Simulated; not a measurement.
# W12O slab: relaxing the atoms and phonons

Aim: for W12O slab, 2 runs in a chain (relaxing the atoms and phonons).

Method: DFT r2SCAN, scalar-relativistic, plane waves, PAW.

## (1) The structure to begin with

The structure is monoclinic, space group P2 (No. 3). Conventional cell: a = 2.741 Å, b = 32.428 Å, c = 5.249 Å, α = 90.00°, β = 100.02°, γ = 90.00°. W (site symmetry 1) has 6 W at 2.74 Å in its first shell of neighbours. W (site symmetry 2) is surrounded by 8 W at 2.74 Å. Around W (site symmetry 1) lie 8 W at 2.74 Å. Around W (site symmetry 2) lie 1 O at 1.72 Å. Only part of the 10 independent sites is listed.

Structure file:

```cif
data_structure
_symmetry_space_group_name_H-M 'P2'
_symmetry_Int_Tables_number 3
_cell_length_a 2.7410
_cell_length_b 32.4280
_cell_length_c 5.2486
_cell_angle_alpha 90.000
_cell_angle_beta 100.025
_cell_angle_gamma 90.000
_cell_volume 459.39
loop_
_atom_site_label
_atom_site_type_symbol
_atom_site_symmetry_multiplicity
_atom_site_Wyckoff_symbol
_atom_site_fract_x
_atom_site_fract_y
_atom_site_fract_z
_atom_site_occupancy
W1 W 2 e 0.75000 0.15419 0.75000 1
W2 W 1 c 0.50000 0.22320 0.00000 1
W3 W 1 b 0.00000 0.22320 0.50000 1
W4 W 2 e 0.75000 0.29222 0.75000 1
W5 W 1 c 0.50000 0.36123 0.00000 1
W6 W 1 b 0.00000 0.36123 0.50000 1
W7 W 2 e 0.75000 0.43025 0.75000 1
W8 W 1 c 0.50000 0.49926 0.00000 1
W9 W 1 b 0.00000 0.49926 0.50000 1
O1 O 1 c 0.50000 0.55230 0.00000 1
```

## (2) Relaxing the atoms: W12O slab, no spin

The input, input.yaml:

```yaml
crystal:
  lattice:
    - [3.165, 4.4759859249, 0.0]
    - [1.5825, -2.2379929625, 0.0]
    - [0.0, 0.0, 32.4279577747]
  atoms:
    - { symbol: W, position: [0.0, 0.0, 0.1541879398] }
    - { symbol: W, position: [0.5, 0.0, 0.1541879398] }
    - { symbol: W, position: [0.25, 0.5, 0.2232022446] }
    - { symbol: W, position: [0.75, 0.5, 0.2232022446] }
    - { symbol: W, position: [0.0, 0.0, 0.2922165494] }
    - { symbol: W, position: [0.5, 0.0, 0.2922165494] }
    - { symbol: W, position: [0.25, 0.5, 0.3612308542] }
    - { symbol: W, position: [0.75, 0.5, 0.3612308542] }
    - { symbol: W, position: [0.0, 0.0, 0.430245159] }
    - { symbol: W, position: [0.5, 0.0, 0.430245159] }
    - { symbol: W, position: [0.25, 0.5, 0.4992594638] }
    - { symbol: W, position: [0.75, 0.5, 0.4992594638] }
    - { symbol: O, position: [0.25, 0.5, 0.5523001151] }
scf:
  occupations: { method: methfessel_paxton, width: 0.1 }
output:
  forces: true
  write_density: true
  write_potential: true
  elf: true
  volumetric_format: npy
hamiltonian:
  xc: r2scan
kpoints:
  mp_grid: { grid: [6, 12, 1] }
efield:
  axis: 3
  dipole_correction: true
relax:
  f_tol: 0.01
  max_steps: 60
  constraints: [{ sites: [0, 1, 2, 3, 4, 5] }]
```

Run with:

```
> dft run input.yaml --threads 4 --pin off --max-ram 8192MiB --backend cpu --events-out ev --progress --plain --runs-dir out
```

What it wrote:

```text
Warning: RAYON_NUM_THREADS=4 ignored (pool sized by the plan → 4); use --threads N
Engine: dft, x86_64-unknown-linux-gnu
Pseudopotentials: kind: paw
Pseudopotential: W, paw, valence charge 14, recommended cutoff 500 eV (meta_gga), W.paw
Pseudopotential: O, paw, valence charge 6, recommended cutoff 500 eV (meta_gga), O.paw
Functional definition: r2SCAN
  parameter k0 = 0.174
  parameter k1 = 0.065
  parameter a1 = 4.9479
  exchange = r2scan_x(k0 = k0, k1 = k1, a1 = a1)
  correlation = r2scan_c
Crystal: 13 atoms, lattice volume = 459.391 Å³
Basis set: ecut = 500 eV, 11539 PW (Γ), exchange–correlation on 160×80×960 points (64 copies of the dense FFT grid, shifted against one another)
Bands: 105, of which v1, the nominal top of the filled ones, is band 87 counted from 1 (86 counted from 0)
Symmetry: 2 space group operations
Space group: P2 (ITA 3), of the structure as read, at distance tolerance 7.7e-5 Å
k-points: 38 of 72
Non-local potential: W, projectors of the file, l = 0: 3, l = 1: 2, l = 2: 2, l = 3: 1
Non-local potential: O, projectors of the file, l = 0: 2, l = 1: 2, l = 2: 1
PAW form: soft (Blöchl's): semilocal exchange-correlation on the pseudo side does not see the compensation charge
PAW frozen core: W, regenerated for the run's functional (the file was generated under x = pbe(κ = 0.804, μ = 0.2195149727645171), c = pbe(β = 0.06672455060314922))
PAW frozen core: O, regenerated for the run's functional (the file was generated under x = pbe(κ = 0.804, μ = 0.2195149727645171), c = pbe(β = 0.06672455060314922))
PAW one-centre angular grid: W, 590 points (default); XC on 160 Gauss nodes
PAW one-centre angular grid: O, 302 points (default); XC on 160 Gauss nodes
Initial density: superposition of atomic densities (neutral atoms: chi_scale 0, normalization atom), corrected by the library's trained network
Initial wavefunctions: pseudopotential atomic-orbital guess
Functional: x = r2scan, c = r2scan; τ floored in thin density (d = 2e-4 eV/Å³)
SCF iter   1: F=—  HF=-125329.576620 eV  |F-HF|=—  |Δ(HF+E_count)|=         —  Δρ=9.17e-3  dr2=3.82e0  dr2_τ=7.22e-1  ethr=1.77e-3  p=-0.133 e·Å  D=-5.23e-2 V/Å  ΔV_dip=1.70 eV  dr2_dipole=3.30e-1  V_vac-E_F(+/−)=6.80/5.11 eV  ⟨swp⟩=8.5  Hψ=18956  notcnv=0
efield: sawtooth ramp at fractional position 0.8032 (placed from the atoms, in the widest stretch of the axis that holds none; the zero of the levels goes with the place), width 0.1000; the density the first Hamiltonian is built on has a dipole p = -0.133 e·Å; the dipole correction subtracts the counter field D = -5.23e-2 V/Å, which shifts the + side's vacuum level by +1.70 eV against the − side's; the planar-averaged density in the ramp window peaks in size at 1.5e-5 e/Å³
preconditioner: auto → LDOS  [metal: Δε(μ)=0.046 eV  Ē_g=5.671 eV  σ=0.100 eV  W_gap=0.35  n_scr=64 (ndim 8)  ℏωp=15.3 eV  f_vac=0.521  D(μ)=6.35/eV (n_scr^D=38)  β→1.0]
SCF iter   2: F=—  HF=-125329.691216 eV  |F-HF|=—  |Δ(HF+E_count)|=   1.15e-1  S|Δr|=    0.00e0  Δρ=4.45e-3  dr2=5.78e-1  dr2_τ=6.37e-2  ethr=1.77e-3  p=-0.103 e·Å  D=-4.05e-2 V/Å  ΔV_dip=1.31 eV  dr2_dipole=1.09e-2  V_vac-E_F(+/−)=6.25/4.93 eV  ⟨swp⟩=2.1  Hψ=5020  notcnv=0  defer=334
SCF iter   3: F=—  HF=-125329.669235 eV  |F-HF|=—  |Δ(HF+E_count)|=   2.20e-2  S|Δr|=    0.00e0  Δρ=1.11e-3  dr2=2.21e-2  dr2_τ=2.12e-3  ethr=3.32e-4  p=-0.117 e·Å  D=-4.61e-2 V/Å  ΔV_dip=1.50 eV  dr2_dipole=1.25e-3  V_vac-E_F(+/−)=6.46/4.96 eV  ⟨swp⟩=2.1  Hψ=5249  notcnv=0  defer=353
SCF iter   4: F=—  HF=-125329.668255 eV  |F-HF|=—  |Δ(HF+E_count)|=   9.79e-4  S|Δr|=    0.00e0  Δρ=3.60e-4  dr2=8.89e-4  dr2_τ=6.30e-5  ethr=1.27e-5  p=-0.113 e·Å  D=-4.45e-2 V/Å  ΔV_dip=1.44 eV  dr2_dipole=4.86e-5  V_vac-E_F(+/−)=6.41/4.96 eV  ⟨swp⟩=2.9  Hψ=5678  notcnv=0  defer=353
SCF iter   5: F=—  HF=-125329.668214 eV  |F-HF|=—  |Δ(HF+E_count)|=   4.17e-5  S|Δr|=    0.00e0  Δρ=1.29e-4  dr2=2.14e-4  dr2_τ=1.28e-5  ethr=5.11e-7  p=-0.113 e·Å  D=-4.44e-2 V/Å  ΔV_dip=1.44 eV  dr2_dipole=8.35e-6  V_vac-E_F(+/−)=6.40/4.96 eV  ⟨swp⟩=3.6  Hψ=8720  notcnv=0  defer=348
SCF iter   6: F=—  HF=-125329.668189 eV  |F-HF|=—  |Δ(HF+E_count)|=   2.49e-5  S|Δr|=    0.00e0  Δρ=3.23e-5  dr2=1.47e-5  dr2_τ=9.83e-7  ethr=1.23e-7  p=-0.112 e·Å  D=-4.43e-2 V/Å  ΔV_dip=1.44 eV  dr2_dipole=1.92e-7  V_vac-E_F(+/−)=6.40/4.96 eV  ⟨swp⟩=2.2  Hψ=5698  notcnv=0  defer=348
SCF iter   7: F=—  HF=-125329.668191 eV  |F-HF|=—  |Δ(HF+E_count)|=   1.97e-6  S|Δr|=    0.00e0  Δρ=1.20e-5  dr2=2.85e-6  dr2_τ=1.00e-7  ethr=1.44e-9  p=-0.112 e·Å  D=-4.42e-2 V/Å  ΔV_dip=1.43 eV  dr2_dipole=8.38e-7  V_vac-E_F(+/−)=6.40/4.96 eV  ⟨swp⟩=15.9  Hψ=39120  notcnv=0
SCF iter   8: F=-125329.668190 eV  HF=-125329.668191 eV  |F-HF|=8.91e-7  |Δ(HF+E_count)|=   6.19e-7  S|Δr|=    0.00e0  Δρ=4.73e-6  dr2=7.79e-7  dr2_τ=1.18e-8  ethr=1.44e-9  p=-0.112 e·Å  D=-4.42e-2 V/Å  ΔV_dip=1.43 eV  dr2_dipole=3.12e-7  V_vac-E_F(+/−)=6.40/4.96 eV  ⟨swp⟩=14.1  Hψ=34127  notcnv=0
SCF 1 converged in 8 iterations: F = -125329.668190 eV  dr2 = 7.79e-7
relax step   1: F+E_penalty+E_count = -125329.66819033 eV  Δ(F+E_penalty+E_count) = +0.000e0 eV  max|allowed force component| = 2.212e0 eV/Å  Δτ_max = 0.0000 Å  (8 SCF iters, dr2 threshold 2.50e-6 eV, accepted)
[... from here on, the SCF cycles and remarks between the steps are left out ...]
relax step   2: F+E_penalty+E_count = -125330.14748253 eV  Δ(F+E_penalty+E_count) = -4.793e-1 eV  max|allowed force component| = 1.169e0 eV/Å  Δτ_max = 0.1959 Å  (8 SCF iters, dr2 threshold 1.00e-4 eV, accepted)
relax step   3: F+E_penalty+E_count = -125330.21845076 eV  Δ(F+E_penalty+E_count) = -7.097e-2 eV  max|allowed force component| = 4.957e-1 eV/Å  Δτ_max = 0.1943 Å  (6 SCF iters, dr2 threshold 8.55e-5 eV, accepted)
relax step   4: F+E_penalty+E_count = -125330.23905027 eV  Δ(F+E_penalty+E_count) = -2.060e-2 eV  max|allowed force component| = 9.720e-1 eV/Å  Δτ_max = 0.0389 Å  (6 SCF iters, dr2 threshold 4.41e-5 eV, accepted)
relax step   5: F+E_penalty+E_count = -125330.24773864 eV  Δ(F+E_penalty+E_count) = -8.688e-3 eV  max|allowed force component| = 3.010e-2 eV/Å  Δτ_max = 0.0126 Å  (4 SCF iters, dr2 threshold 1.00e-4 eV, accepted)
relax step   6: F+E_penalty+E_count = -125330.24777383 eV  Δ(F+E_penalty+E_count) = -3.520e-5 eV  max|allowed force component| = 2.914e-2 eV/Å  Δτ_max = 0.0000 Å  (4 SCF iters, accepted)
relax step   7: F+E_penalty+E_count = -125330.24782506 eV  Δ(F+E_penalty+E_count) = -5.123e-5 eV  max|allowed force component| = 2.318e-3 eV/Å  Δτ_max = 0.0014 Å  (5 SCF iters, accepted)
NSCF: frozen V_eff on 38 k-points
the band table was solved once a step of the walk had ended and its energy, with any forces and stress, was formed, with the checks that follow a solve (24054 applications of the Hamiltonian). They found nothing against the state; the energy, forces and stress were not computed again (output.eigenvalues in the input reference)
iter 1 solved again at ethr=3.40e-11 eV; its pass at ethr=3.10e-3 eV (dr2=5.92e-8 eV) is discarded
SCF iter   1: F=—  HF=-125330.247825 eV  |F-HF|=—  |Δ(HF+E_count)|=         —  Δρ=2.22e-6  dr2=5.93e-8  dr2_τ=9.78e-9  ethr=3.40e-11  p=-0.155 e·Å  D=-6.11e-2 V/Å  ΔV_dip=1.98 eV  dr2_dipole=1.13e-11  V_vac-E_F(+/−)=6.95/4.96 eV  ⟨swp⟩=1.0  Hψ=11126  notcnv=0
efield: sawtooth ramp at fractional position 0.8032 (kept from the solve that this one continues, or follows in the run), width 0.1000; the density the first Hamiltonian is built on has a dipole p = -0.155 e·Å; the dipole correction subtracts the counter field D = -6.11e-2 V/Å, which shifts the + side's vacuum level by +1.98 eV against the − side's; the planar-averaged density in the ramp window peaks in size at 3.5e-7 e/Å³
preconditioner: auto → LDOS  [metal: Δε(μ)=0.042 eV  Ē_g=5.680 eV  σ=0.100 eV  W_gap=0.35  n_scr=64 (ndim 8)  ℏωp=15.3 eV  f_vac=0.518  D(μ)=6.60/eV (n_scr^D=38)  β→1.0]
SCF iter   2: F=—  HF=-125330.247825 eV  |F-HF|=—  |Δ(HF+E_count)|=   1.53e-8  S|Δr|=    0.00e0  Δρ=2.75e-6  dr2=1.11e-7  dr2_τ=4.96e-9  ethr=3.40e-11  p=-0.155 e·Å  D=-6.11e-2 V/Å  ΔV_dip=1.98 eV  dr2_dipole=5.19e-10  V_vac-E_F(+/−)=6.95/4.96 eV  ⟨swp⟩=13.8  Hψ=33405  notcnv=0
SCF iter   3: F=-125330.247825 eV  HF=-125330.247825 eV  |F-HF|=2.68e-9  |Δ(HF+E_count)|=   1.81e-8  S|Δr|=    0.00e0  Δρ=2.99e-7  dr2=4.06e-10  dr2_τ=4.86e-11  ethr=3.40e-11  p=-0.155 e·Å  D=-6.11e-2 V/Å  ΔV_dip=1.98 eV  dr2_dipole=8.77e-12  V_vac-E_F(+/−)=6.95/4.96 eV  ⟨swp⟩=10.9  Hψ=31806  notcnv=0
SCF 8 converged in 3 iterations: F = -125330.247825 eV  dr2 = 4.06e-10
NSCF: frozen V_eff on 38 k-points
the band table was solved once a step of the walk had ended and its energy, with any forces and stress, was formed, with the checks that follow a solve (18842 applications of the Hamiltonian). They found nothing against the state; the energy, forces and stress were not computed again (output.eigenvalues in the input reference)
WARN: The output density's exchange-correlation potential varies sharply where the density is thin. Do not read a vacuum level from v_tot or v_xc, or from such a field of the output density. On a cell that repeats whose density bears no net charge and no dipole along the vacuum's axis use v_es (v_loc + v_h of the components); under efield.dipole_correction with no amplitude use v_es + v_field, which holds any external_charges[].barrier, or the levels of the report's work_function block, which leave it out; under a non-zero efield.amplitude the vacuum is tilted and has no level; on a cell that repeats and bears such a dipole with no correction it is tilted too, and efield.dipole_correction with no amplitude gives each side of its ramp a level where efield: is served; in a cell that repeats whose density bears a net charge (total_charge, or a fill off its count) it is curved and has none; of a slab under crystal.periodic whose density bears no net charge use v_es, which has a level on each side, short of where the two are joined; of another it falls or rises all the way out and has none; of a slab beside external_charges read slab_vacuum_level instead, which it has where they leave it neutral. The grid or the basis barely resolves most such structure, and the values can differ between equally converged runs; as a rule a tighter scf.convergence.dr2_threshold does not remove it. Where the density itself ripples (under the LDA too) a higher basis.ecutwfc lessens it. The files hold the spikes' plane waves up to the density's cutoff. Files: v_tot_of_output_density and the like, and their columns of v_z.tsv (output.write_potential); v_xc_of_output_density and the like, and their columns of v_comp_z.tsv (output.write_potential_components). Measured: with its Gaussian average of σ = 0.25 Å subtracted twice, the exchange-correlation potential is over 0.1 eV at 14796 of the grid points where the equally averaged density (valence and model cores) is under 1e-3 e/Å³, and 0.542 eV at the most among them, at an averaged density of 3.7e-9 e/Å³. The input density's (outcome.potential() and, of a run that writes arrays, v_tot and v_xc) is over 0.1 eV, so measured, at 57 points of its own thin density, 0.176 eV at the most. See output.write_potential in the manual, Limitations
SCF converged after 3 iterations
Stability not checked: this state was not tested for a lower state beside it, because cold or Methfessel-Paxton smearing, or corrected tetrahedra, fill the levels in a way that the test cannot read (fill_not_monotonic; see scf.lower_state_search)
Free energy (F): -125330.247825 eV
Harris-Foulkes:  -125330.247825 eV  (|F-HF|=2.68e-9)
Internal energy: -125330.246097 eV  (E = F + TS)
E sigma→0 (E₀):  -125330.247393 eV
Entropy (-TS):   -0.001728 eV (-0.133 meV/atom)
Fermi energy:    6.046107 eV
Dipole field:    D = -0.061139 V/Å  (p = -0.155218 e·Å, saw-weighted, corrected)
Work function:   Φ+ = 6.9473 eV   Φ− = 4.9647 eV
Levels:          The Fermi level and band energies are counted from a zero that moves with the ramp; work functions are not
--- Per-component energies (eV) ---
  E_band       = -3902.922196
  E_kinetic    = 5568.968379
  E_local      = -346064.137410  (includes V_loc(G=0)·N_el)
  E_nonlocal   = 66.370777
  E_hartree    = 170605.499831
  E_xc         = -3052.961153
  E_vxc        = -3213.061563  (∫ρ·V_xc dr)
  E_paw        = -103277.423864  (= ΣΔE_a)
  E_vpaw       = -1634.239835  (= ΣTr[D̂ρ^β])
  E_aug_tail   = 0.000357  (compensation charges beyond the density's cutoff)
  E_vtau       = 168.414166  (kinetic-family band-sum trace: ∫τ·v_τ [+ j·A + Jᵃ·Aᵃ] dr)
  E_efield     = 0.004745  (sawtooth field / dipole correction)
  E_vefield    = -6.241906  (∫n·V_field dr)
  E_ewald      = 150830.519568
  E_core_change = -7.087326  (= ΣΔE_core)
  E_smearing   = -0.001728  (= −TS)
  E_closure    = 0.000000  (closes the sum)
  Σ components = -125330.247825   (vs F -125330.247825, Δ=0.00e0)
--- Forces (eV/Å), atoms counted from 1 ---
  atom   1  W     -0.04919228     0.05921777     0.62296583
  atom   2  W      0.04919228    -0.05921777     0.62296583
  atom   3  W      0.00000000     0.00000000    -0.60481150
  atom   4  W      0.00000000     0.00000000    -0.73364227
  atom   5  W      0.02034690    -0.14851353     0.04643588
  atom   6  W     -0.02034690     0.14851353     0.04643588
  atom   7  W      0.00000000     0.00000000     0.00091483
  atom   8  W      0.00000000     0.00000000    -0.00114361
  atom   9  W      0.00010128    -0.00227493    -0.00056788
  atom  10  W     -0.00010128     0.00227493    -0.00056788
  atom  11  W      0.00000000     0.00000000     0.00051712
  atom  12  W      0.00000000     0.00000000     0.00082037
  atom  13  O      0.00000000     0.00000000    -0.00031284
  max |Σ_I F_I| component: 9.74e-6 eV/Å
--- Band table (eV; the first three rows and the last of 38) ---
  k-point 0: bands = ["-69.9624", "-69.9385", "-69.8800", "-69.8588", "-69.8409", "-69.8083", "-69.7875", "-69.7830", "-69.7474", "-69.7247", "-69.6522", "-69.5832", "-34.2076", "-34.1693", "-34.1580", "-34.1071", "-34.0542", "-34.0233", "-33.9131", "-33.8663", "-33.8360", "-33.6117", "-33.4685", "-33.3794", "-33.3550", "-33.3378", "-33.2778", "-33.2726", "-33.2663", "-33.1453", "-33.0737", "-33.0611", "-33.0081", "-32.9952", "-32.9387", "-32.9301", "-32.9212", "-32.8860", "-32.8735", "-32.8492", "-32.8482", "-32.8336", "-32.8027", "-32.7535", "-32.7493", "-32.7493", "-32.7217", "-32.6436", "-13.0697", "-3.6970", "-2.8386", "-1.7134", "-0.7396", "-0.3847", "-0.2508", "-0.2097", "-0.1951", "0.3954", "0.4209", "1.1526", "1.1563", "1.4352", "1.5157", "2.4354", "2.4682", "2.4721", "2.7229", "2.8041", "2.8428", "2.9970", "3.3393", "3.4682", "3.6913", "3.8746", "4.2561", "4.3486", "4.4242", "4.5035", "4.5442", "4.6943", "4.7703", "4.9258", "5.1081", "5.4515", "5.6299", "5.8386", "5.9978", "6.4780", "6.6976", "6.8095", "7.4195", "7.8219", "7.9678", "8.0896", "8.1185", "8.1871", "8.3197", "8.3276", "8.4365", "8.5174", "8.5283", "8.6512", "8.6592", "8.6972", "8.7678"]
[... 3 lines left out ...]
--- Relaxed structure (7 steps of the walk, 7 accepted, 0 SCFs on fresh bases) ---
  F+E_penalty+E_count = -125330.24782506 eV   max|allowed force component| = 2.318e-3 eV/Å
  atoms:
    - { symbol: W, position: [0.0, 0.0, 0.1541879398] }
    - { symbol: W, position: [0.5, 0.0, 0.1541879398] }
    - { symbol: W, position: [0.25000000000000006, 0.5, 0.2232022446] }
    - { symbol: W, position: [0.75, 0.5, 0.2232022446] }
    - { symbol: W, position: [0.0, 0.0, 0.2922165494] }
    - { symbol: W, position: [0.5, 0.0, 0.2922165494] }
    - { symbol: W, position: [0.25000000000000006, 0.5, 0.3607145033660669] }
    - { symbol: W, position: [0.75, 0.5, 0.36173666063442506] }
    - { symbol: W, position: [0.004336191995117678, -0.010083358336674625, 0.43017120672920517] }
    - { symbol: W, position: [0.4956638080048823, 0.010083358336674564, 0.43017120672920517] }
    - { symbol: W, position: [0.25000000000000006, 0.5, 0.5084055958539054] }
    - { symbol: W, position: [0.75, 0.5, 0.494299286207885] }
    - { symbol: O, position: [0.25000000000000006, 0.5, 0.5609015286892828] }
```

Wall time 5.5 min (4 threads of AMD EPYC 9R14 (Zen 4), shared host); peak memory 4.2 GiB.

Step by step:

```
step  E - E(step 1) (eV/cell)  largest force component (eV/Å)
   1                   0.0000                          2.2119
   2                  -0.4793                          1.1694
   3                  -0.5503                          0.4957
   4                  -0.5709                          0.9720
   5                  -0.5795                          0.0301
   6                  -0.5796                          0.0291
   7                  -0.5796                          0.0023
```

Step 1 is the start.

A dipole layer in the vacuum cancels the field that periodic copies would set up if the slab's two faces differ.

Atoms 1, 2, 3, 4, 5, 6, counted from 1, stay fixed.

Density in a lattice plane of the grid's cell (edges 5.48 and 32.43 Å, at 0.500 of the third edge), which holds W and O.

Ten even steps from '0' (0.00 e/Å³) to '9' (4.62 e/Å³):
```
000000
000000
000000
000000
000000
000000
000000
000000
055000
099099
000000
000000
088088
000000
011011
022022
000000
000000
000000
000000
```
Columns run along the first of these edges and rows up along the second, over one cell in 6 and 20 even steps from the bottom left corner. Atoms in the plane (fractional): W at (0.25, 0.22), W at (0.75, 0.22), W at (0.25, 0.36), W at (0.75, 0.36), W at (0.25, 0.51), W at (0.75, 0.49), O at (0.25, 0.56).

ELF in the same plane.

Values, 12 rows by 6 columns:
```
0.00 0.00 0.00 0.00 0.00 0.00
0.00 0.00 0.00 0.00 0.00 0.00
0.00 0.00 0.00 0.00 0.00 0.00
0.00 0.00 0.00 0.00 0.00 0.00
0.13 0.83 0.83 0.13 0.00 0.00
0.43 0.67 0.67 0.43 0.66 0.66
0.40 0.43 0.43 0.40 0.39 0.39
0.51 0.26 0.26 0.51 0.25 0.25
0.50 0.27 0.27 0.50 0.27 0.27
0.36 0.39 0.39 0.36 0.39 0.39
0.18 0.20 0.20 0.18 0.20 0.20
0.00 0.00 0.00 0.00 0.00 0.00
```
Columns run along the first of these edges and rows up along the second, over one cell in 6 and 12 even steps from the bottom left corner. Atoms in the plane (fractional): W at (0.25, 0.22), W at (0.75, 0.22), W at (0.25, 0.36), W at (0.75, 0.36), W at (0.25, 0.51), W at (0.75, 0.49), O at (0.25, 0.56).

Both are smooth fields of the valence electrons: close to the nuclei they are not physical.

The highest ELF values outside the cores: 0.90 beside O, off the lines to its neighbours, 0.7 Å from O; 0.61 between the atoms, 1.8 Å from W; 0.53 outside the outer layer, 1.7 Å from W.

(Part 1 of 2 ends here.)
